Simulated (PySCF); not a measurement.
# C6H15N: runs on many settings, part 2 of 3

PySCF 2.14.0. Atoms count from 0. Earlier steps stand in the parts before.

## 4. Spin-spin couplings: BLYP/6-31++G**

What the job is given:

```
{"job": {"kind": "j", "xc": "BLYP", "basis": "6-31++G**", "grid": 4, "scf": {"guess": "sap"}}, "charge": 0, "multiplicity": 1}
C      2.517308    -0.177823     0.001533
C      1.059503    -0.599628    -0.149301
C      0.068891     0.502730     0.243150
C      0.214531     1.727462    -0.662378
C     -1.404280     0.007393     0.232148
C     -1.670095    -1.054918     1.297890
N     -1.879977    -0.497546    -1.044723
H      3.172063    -1.029949    -0.168813
H      2.780686     0.596851    -0.713797
H      2.702330     0.200364     1.004781
H      0.884479    -0.898626    -1.186424
H      0.888265    -1.471935     0.484492
H      0.290147     0.811901     1.271143
H     -0.572941     2.449507    -0.453370
H      0.152563     1.444236    -1.712055
H      1.170637     2.217616    -0.501350
H     -2.031405     0.878085     0.467238
H     -2.737128    -1.253446     1.344503
H     -1.330212    -0.715288     2.272806
H     -1.166533    -1.986916     1.053953
H     -1.756707     0.197646    -1.771818
H     -1.362536    -1.328330    -1.310457
```

Level: BLYP/6-31++G** indirect spin-spin coupling, non-relativistic, gas phase.

Standard output:

```text
final grid: 435144 points
cycle   1  E = -250.9859799962  dE =  3.676e+01  |g| = 8.647e+00  |ddm| = 3.248e+03
cycle   2  E = -217.3190103405  dE =  3.367e+01  |g| = 1.489e+01  |ddm| = 3.120e+03
cycle   3  E = -282.6572417531  dE = -6.534e+01  |g| = 5.692e+00  |ddm| = 2.039e+02
cycle   4  E = -284.8115575376  dE = -2.154e+00  |g| = 5.031e+00  |ddm| = 1.060e+02
cycle   5  E = -292.0220253947  dE = -7.210e+00  |g| = 8.234e-01  |ddm| = 5.339e+01
cycle   6  E = -292.0270197221  dE = -4.994e-03  |g| = 9.191e-01  |ddm| = 4.832e+01
cycle   7  E = -292.2487822306  dE = -2.218e-01  |g| = 1.612e-01  |ddm| = 1.084e+01
cycle   8  E = -292.2547577268  dE = -5.975e-03  |g| = 6.123e-02  |ddm| = 1.606e+00
cycle   9  E = -292.2553352424  dE = -5.775e-04  |g| = 3.824e-02  |ddm| = 1.062e+00
cycle  10  E = -292.2556800473  dE = -3.448e-04  |g| = 5.807e-03  |ddm| = 5.768e-01
cycle  11  E = -292.2556870997  dE = -7.052e-06  |g| = 2.153e-03  |ddm| = 6.369e-02
cycle  12  E = -292.2556881389  dE = -1.039e-06  |g| = 3.696e-04  |ddm| = 1.646e-02
cycle  13  E = -292.2556881721  dE = -3.324e-08  |g| = 9.432e-05  |ddm| = 5.212e-03
cycle  14  E = -292.2556881743  dE = -2.198e-09  |g| = 3.527e-05  |ddm| = 1.166e-03
cycle  15  E = -292.2556881746  dE = -3.087e-10  |g| = 6.501e-06  |ddm| = 3.714e-04
converged SCF energy = -292.2556881746

Indirect spin-spin couplings (Hz)
  i      j    bonds     total        FC       PSO       DSO        SD
  0 C    1 C    1     47.590    47.552    -0.155     0.193         -
  0 C    2 C    2     -0.178    -0.044    -0.164     0.030         -
  0 C    3 C    3      1.643     1.662    -0.035     0.016         -
  0 C    4 C    3      4.170     4.175     0.041    -0.046         -
  0 C    7 H    1    141.574   139.883     1.056     0.636         -
  0 C    8 H    1    143.478   141.819     0.973     0.686         -
  0 C    9 H    1    143.810   142.136     0.995     0.679         -
  0 C   10 H    2     -2.584    -2.598     0.143    -0.129         -
  0 C   11 H    2     -2.940    -2.926     0.116    -0.130         -
  0 C   12 H    3      2.670     2.604    -0.021     0.087         -
  0 C   13 H    4      0.605     0.693     0.203    -0.291         -
  0 C   15 H    4      0.555     0.465    -0.156     0.246         -
  0 C   16 H    4      0.360     0.433     0.209    -0.282         -
  1 C    2 C    1     50.821    51.251    -0.695     0.265         -
  1 C    3 C    2     -0.286    -0.180    -0.133     0.027         -
  1 C    4 C    2     -0.321    -0.350    -0.025     0.055         -
  1 C    5 C    3      1.789     1.798    -0.035     0.026         -
  1 C    6 N    3      0.237     0.198     0.032    -0.008     0.015
  1 C    7 H    2     -1.750    -1.745     0.139    -0.145         -
  1 C    8 H    2     -2.783    -2.812     0.155    -0.126         -
  1 C    9 H    2     -2.621    -2.668     0.168    -0.121         -
  1 C   10 H    1    146.712   144.940     0.757     1.015         -
  1 C   11 H    1    146.618   144.856     0.764     0.998         -
  1 C   12 H    2     -1.573    -1.610     0.012     0.025         -
  1 C   13 H    3      7.606     7.750     0.247    -0.391         -
  1 C   14 H    3      3.435     3.373    -0.075     0.136         -
  1 C   15 H    3      0.437     0.450    -0.027     0.014         -
  1 C   16 H    3      3.588     3.702     0.258    -0.372         -
  1 C   17 H    4      0.175     0.243     0.198    -0.266         -
  1 C   19 H    4      0.639     0.522    -0.175     0.292         -
  2 C    3 C    1     49.250    49.496    -0.482     0.235         -
  2 C    4 C    1     47.417    47.650    -0.528     0.295         -
  2 C    5 C    2      2.234     2.365    -0.168     0.037         -
  2 C    6 N    2      0.098     0.089     0.044    -0.007    -0.027
  2 C    7 H    3      7.925     8.074     0.201    -0.351         -
  2 C    8 H    3      0.734     0.755    -0.063     0.042         -
  2 C    9 H    3      2.492     2.433    -0.090     0.149         -
  2 C   10 H    2     -2.152    -2.268     0.057     0.058         -
  2 C   11 H    2     -1.957    -1.974    -0.045     0.061         -
  2 C   12 H    1    152.326   150.515     0.600     1.211         -
  2 C   13 H    2     -1.693    -1.748     0.083    -0.027         -
  2 C   14 H    2     -2.788    -2.890     0.107    -0.005         -
  2 C   15 H    2     -1.834    -1.846     0.043    -0.032         -
  2 C   16 H    2      0.363     0.334    -0.080     0.108         -
  2 C   17 H    3      6.983     7.128     0.208    -0.353         -
  2 C   18 H    3      1.419     1.349    -0.103     0.172         -
  2 C   19 H    3      1.115     1.126    -0.065     0.055         -
  2 C   20 H    3      0.687     0.644    -0.054     0.096         -
  2 C   21 H    3      1.011     0.985    -0.020     0.046         -
  3 C    4 C    2      0.221     0.343    -0.169     0.046         -
  3 C    5 C    3      2.963     2.989     0.035    -0.061         -
  3 C    6 N    3      0.328     0.313     0.005    -0.003     0.013
  3 C    8 H    4      0.412     0.312    -0.159     0.259         -
  3 C   10 H    3      2.659     2.590    -0.013     0.081         -
  3 C   11 H    3      7.192     7.335     0.269    -0.412         -
  3 C   12 H    2     -1.656    -1.632     0.030    -0.053         -
  3 C   13 H    1    143.126   141.397     0.979     0.751         -
  3 C   14 H    1    143.089   141.325     0.967     0.796         -
  3 C   15 H    1    143.779   142.073     0.956     0.750         -
  3 C   16 H    3      3.402     3.308    -0.061     0.156         -
  3 C   17 H    4      0.574     0.651     0.210    -0.287         -
  3 C   18 H    4      0.232     0.288     0.132    -0.188         -
  3 C   21 H    4     -0.182    -0.129     0.101    -0.154         -
  4 C    5 C    1     51.788    52.078    -0.525     0.235         -
  4 C    6 N    1     -8.728    -8.417     0.290    -0.099    -0.501
  4 C    7 H    4      0.366     0.424     0.175    -0.233         -
  4 C    8 H    4     -0.288    -0.240     0.149    -0.197         -
  4 C    9 H    4     -0.211    -0.181     0.112    -0.141         -
  4 C   10 H    3      1.078     1.037    -0.067     0.109         -
  4 C   11 H    3      1.714     1.654    -0.135     0.195         -
  4 C   12 H    2     -0.553    -0.628    -0.065     0.140         -
  4 C   13 H    3      3.346     3.290    -0.162     0.218         -
  4 C   14 H    3      0.703     0.731    -0.079     0.051         -
  4 C   15 H    3      8.309     8.441     0.203    -0.335         -
  4 C   16 H    1    159.166   157.740     0.214     1.212         -
  4 C   17 H    2     -2.642    -2.628     0.017    -0.031         -
  4 C   18 H    2     -0.321    -0.340     0.045    -0.026         -
  4 C   19 H    2     -3.545    -3.602     0.075    -0.019         -
  4 C   20 H    2     -0.076    -0.020     0.168    -0.224         -
  4 C   21 H    2     -0.602    -0.643     0.244    -0.203         -
  5 C    6 N    2     -3.260    -3.387     0.104    -0.005     0.027
  5 C   11 H    4      0.419     0.310    -0.238     0.347         -
  5 C   12 H    3      1.626     1.533    -0.046     0.139         -
  5 C   15 H    4      0.491     0.564     0.215    -0.288         -
  5 C   16 H    2     -2.764    -2.707     0.014    -0.071         -
  5 C   17 H    1    146.399   144.804     0.886     0.709         -
  5 C   18 H    1    143.013   141.286     0.995     0.731         -
  5 C   19 H    1    143.542   141.816     0.950     0.776         -
  5 C   20 H    3      9.944    10.141     0.385    -0.582         -
  5 C   21 H    3      1.558     1.520     0.011     0.027         -
  6 N   12 H    3     -1.123    -1.183    -0.088     0.177    -0.028
  6 N   15 H    4     -0.191    -0.242    -0.091     0.131     0.011
  6 N   16 H    2     -2.944    -2.874    -0.095     0.026    -0.002
  6 N   17 H    3     -0.834    -0.843     0.022    -0.022     0.009
  6 N   18 H    3     -7.015    -7.094    -0.101     0.187    -0.008
  6 N   19 H    3     -2.102    -2.044    -0.059    -0.017     0.017
  6 N   20 H    1    -70.765   -67.783    -2.444    -0.326    -0.212
  6 N   21 H    1    -70.776   -67.788    -2.441    -0.336    -0.211
  7 H    8 H    2    -13.319   -12.783     2.024    -2.560         -
  7 H    9 H    2    -13.279   -12.720     2.046    -2.605         -
  7 H   10 H    3      2.039     2.188     0.285    -0.434         -
  7 H   11 H    3      4.586     4.605     0.053    -0.072         -
  7 H   12 H    4     -0.564    -0.157     0.879    -1.286         -
  7 H   13 H    5     -0.572    -0.134     1.029    -1.467         -
  7 H   14 H    5     -0.233     0.035     0.591    -0.859         -
  7 H   15 H    5     -0.151     0.140     0.673    -0.964         -
  7 H   16 H    5      0.412     0.764     0.902    -1.254         -
  7 H   17 H    6     -0.161     0.091     0.644    -0.896         -
  7 H   18 H    6     -0.154    -0.003     0.378    -0.529         -
  7 H   20 H    6     -0.220    -0.007     0.527    -0.740         -
  8 H    9 H    2    -12.574   -12.051     1.957    -2.480         -
  8 H   10 H    3      4.726     4.748     0.074    -0.097         -
  8 H   11 H    3     12.425    13.328     1.772    -2.674         -
  8 H   12 H    4     -0.352    -0.164     0.320    -0.508         -
  8 H   13 H    5     -0.221     0.049     0.639    -0.909         -
  8 H   14 H    5      0.336     0.088    -0.637     0.885         -
  8 H   15 H    5      0.604    -0.118    -1.786     2.508         -
  8 H   16 H    5     -0.228     0.035     0.700    -0.963         -
  8 H   18 H    6     -0.225    -0.007     0.553    -0.771         -
  9 H   10 H    3     11.844    12.743     1.794    -2.692         -
  9 H   11 H    3      2.443     2.588     0.311    -0.456         -
  9 H   12 H    4      0.389    -0.133    -1.241     1.763         -
  9 H   13 H    5     -0.243     0.029     0.619    -0.892         -
  9 H   14 H    5     -0.236     0.085     0.705    -1.026         -
  9 H   15 H    5      0.311     0.102    -0.575     0.784         -
  9 H   17 H    6     -0.232     0.005     0.597    -0.834         -
  9 H   20 H    6     -0.289    -0.024     0.651    -0.915         -
  9 H   21 H    6     -0.217    -0.010     0.546    -0.753         -
 10 H   11 H    2    -12.071   -11.812     1.434    -1.693         -
 10 H   12 H    3      9.164    10.013     1.678    -2.526         -
 10 H   13 H    4     -0.564    -0.142     0.939    -1.361         -
 10 H   14 H    4      0.398    -0.121    -1.259     1.778         -
 10 H   15 H    4     -0.364    -0.152     0.385    -0.598         -
 10 H   16 H    4     -0.827    -0.351     1.003    -1.480         -
 10 H   17 H    5     -0.252     0.059     0.738    -1.049         -
 10 H   18 H    5     -0.260     0.073     0.768    -1.101         -
 10 H   19 H    5      0.166     0.043    -0.322     0.444         -
 10 H   20 H    5      0.246     0.008    -0.708     0.947         -
 10 H   21 H    5      0.592    -0.320    -2.208     3.120         -
 11 H   12 H    3      2.297     2.269     0.009     0.019         -
 11 H   13 H    4      1.131     1.637     1.225    -1.731         -
 11 H   14 H    4     -0.518    -0.073     0.976    -1.421         -
 11 H   15 H    4     -0.924    -0.418     1.053    -1.559         -
 11 H   16 H    4     -0.717    -0.226     1.012    -1.503         -
 11 H   17 H    5     -0.278    -0.046     0.574    -0.806         -
 11 H   18 H    5      0.322     0.095    -0.606     0.833         -
 11 H   19 H    5      0.525    -0.387    -2.268     3.180         -
 11 H   20 H    5     -0.267     0.098     0.779    -1.144         -
 11 H   21 H    5      0.450     0.082    -0.934     1.302         -
 12 H   13 H    3      1.613     1.702     0.238    -0.327         -
 12 H   14 H    3     10.705    11.561     1.709    -2.565         -
 12 H   15 H    3      4.860     4.801    -0.106     0.165         -
 12 H   16 H    3      1.730     1.617    -0.078     0.190         -
 12 H   18 H    4      0.741     0.153    -1.383     1.971         -
 12 H   19 H    4     -0.296    -0.156     0.259    -0.399         -
 12 H   20 H    4     -0.824    -0.266     1.123    -1.682         -
 12 H   21 H    4     -0.871    -0.328     1.106    -1.648         -
 13 H   14 H    2    -12.539   -12.102     1.807    -2.245         -
 13 H   15 H    2    -13.518   -13.054     1.872    -2.337         -
 13 H   16 H    4      0.454    -0.212    -1.550     2.215         -
 13 H   17 H    5     -0.157     0.052     0.534    -0.743         -
 13 H   19 H    5     -0.306     0.042     0.843    -1.191         -
 13 H   20 H    5      0.404     0.100    -0.788     1.092         -
 13 H   21 H    5     -0.350     0.062     0.936    -1.347         -
 14 H   15 H    2    -13.211   -12.792     1.800    -2.219         -
 14 H   16 H    4     -0.329    -0.167     0.306    -0.468         -
 14 H   17 H    5     -0.348    -0.037     0.780    -1.092         -
 14 H   18 H    5     -0.305     0.039     0.842    -1.186         -
 14 H   19 H    5     -0.244     0.015     0.593    -0.852         -
 14 H   20 H    5      0.532    -0.354    -2.205     3.090         -
 15 H   16 H    4     -0.259     0.099     0.812    -1.169         -
 15 H   18 H    5     -0.181     0.030     0.540    -0.751         -
 15 H   19 H    5     -0.359    -0.045     0.791    -1.106         -
 15 H   20 H    5     -0.303    -0.052     0.578    -0.828         -
 15 H   21 H    5     -0.304     0.081     0.857    -1.242         -
 16 H   17 H    3      4.292     4.261    -0.031     0.061         -
 16 H   18 H    3      2.220     2.301     0.208    -0.289         -
 16 H   19 H    3     10.688    11.595     1.748    -2.655         -
 16 H   20 H    3      1.952     2.004     0.223    -0.275         -
 16 H   21 H    3     13.158    14.265     2.356    -3.463         -
 17 H   18 H    2    -12.895   -12.346     1.994    -2.543         -
 17 H   19 H    2    -13.406   -12.963     1.885    -2.328         -
 17 H   20 H    4     -0.634    -0.026     1.310    -1.918         -
 17 H   21 H    4     -0.325    -0.107     0.447    -0.665         -
 18 H   19 H    2    -12.625   -12.152     1.887    -2.360         -
 18 H   20 H    4      3.075     3.712     1.495    -2.131         -
 18 H   21 H    4     -0.780    -0.249     1.141    -1.672         -
 19 H   20 H    4     -0.622    -0.008     1.403    -2.017         -
 19 H   21 H    4      0.490    -0.013    -1.249     1.753         -
 20 H   21 H    2     -7.251    -7.130     3.872    -3.993         -
```


This basis has no tight s functions, so the Fermi-contact terms are rough.

Couplings of 1 Hz or more, nine at most for each number of bonds, with means over like pairs (isotopes 13C, 1H, 15N):

```csv
pair,bonds,J (Hz),Fermi contact (Hz),dihedral (°)
C4–H16,1,159.2,157.7,–
C2–H12,1,152.3,150.5,–
C1–H10,1,146.7,144.9,–
C1–H11,1,146.6,144.9,–
C5–H17,1,144.3,142.6,–
C3–H13,1,143.3,141.6,–
C0–H7,1,143.0,141.3,–
N6–H20,1,-70.8,-67.8,–
C4–C5,1,51.8,52.1,–
H13–H14,2,-13.1,-12.6,–
H7–H8,2,-13.1,-12.5,–
H17–H18,2,-13.0,-12.5,–
H10–H11,2,-12.1,-11.8,–
H20–H21,2,-7.3,-7.1,–
C5–N6,2,-3.3,-3.4,–
N6–H16,2,-2.9,-2.9,–
C0–H11,2,-2.9,-2.9,–
C5–H16,2,-2.8,-2.7,–
H10–H12,3,9.2,10.0,-178
H16–H20,3,7.6,8.1,–
C3–H11,3,7.2,7.3,-177
H7–H11,3,6.5,6.8,–
H7–H10,3,6.2,6.6,–
C5–H20,3,5.8,5.8,–
H16–H17,3,5.7,6.1,–
H12–H13,3,5.7,6.0,–
C0–C4,3,4.2,4.2,-174
```

The spin-dipole term was solved for some atoms only; pairs without it lack that part.

Quadrupole couplings from the field gradients of the same density:

```csv
atom,isotope,eQq/h (MHz),η
N6,14N,-4.562,0.07
```

Joined with the shifts from before (PBE0/pcSseg-1, scaled to CDCl3 for protons on carbon, raw for the others), the couplings predict the line list below for 400 MHz.

1H NMR δ 2.65 (m, 1H), 1.41 (m, 1H), 1.17 (d, J = 5.7 Hz, 3H), 1.05 (t, J = 6.3 Hz, 3H), 1.03 (m, 1H), 1.00 (m, 3H), 0.88 (m, 1H), 0.38 (br s, 2H).

(Part 2 of 3 ends here.)

Run times: 5 timed runs behind this (inputs of 22 atoms; 1 unconverged or failed) lasted 2.5 to 82 s of wall time each (median 23 s), on one thread of Arm Neoverse V2. For example: PBE0/pcSseg-1 NMR shielding, 23 s; BLYP/6-31++G** indirect spin-spin coupling, 82 s. This isn't a like-for-like benchmark. The hosts were shared, so the times are rough.
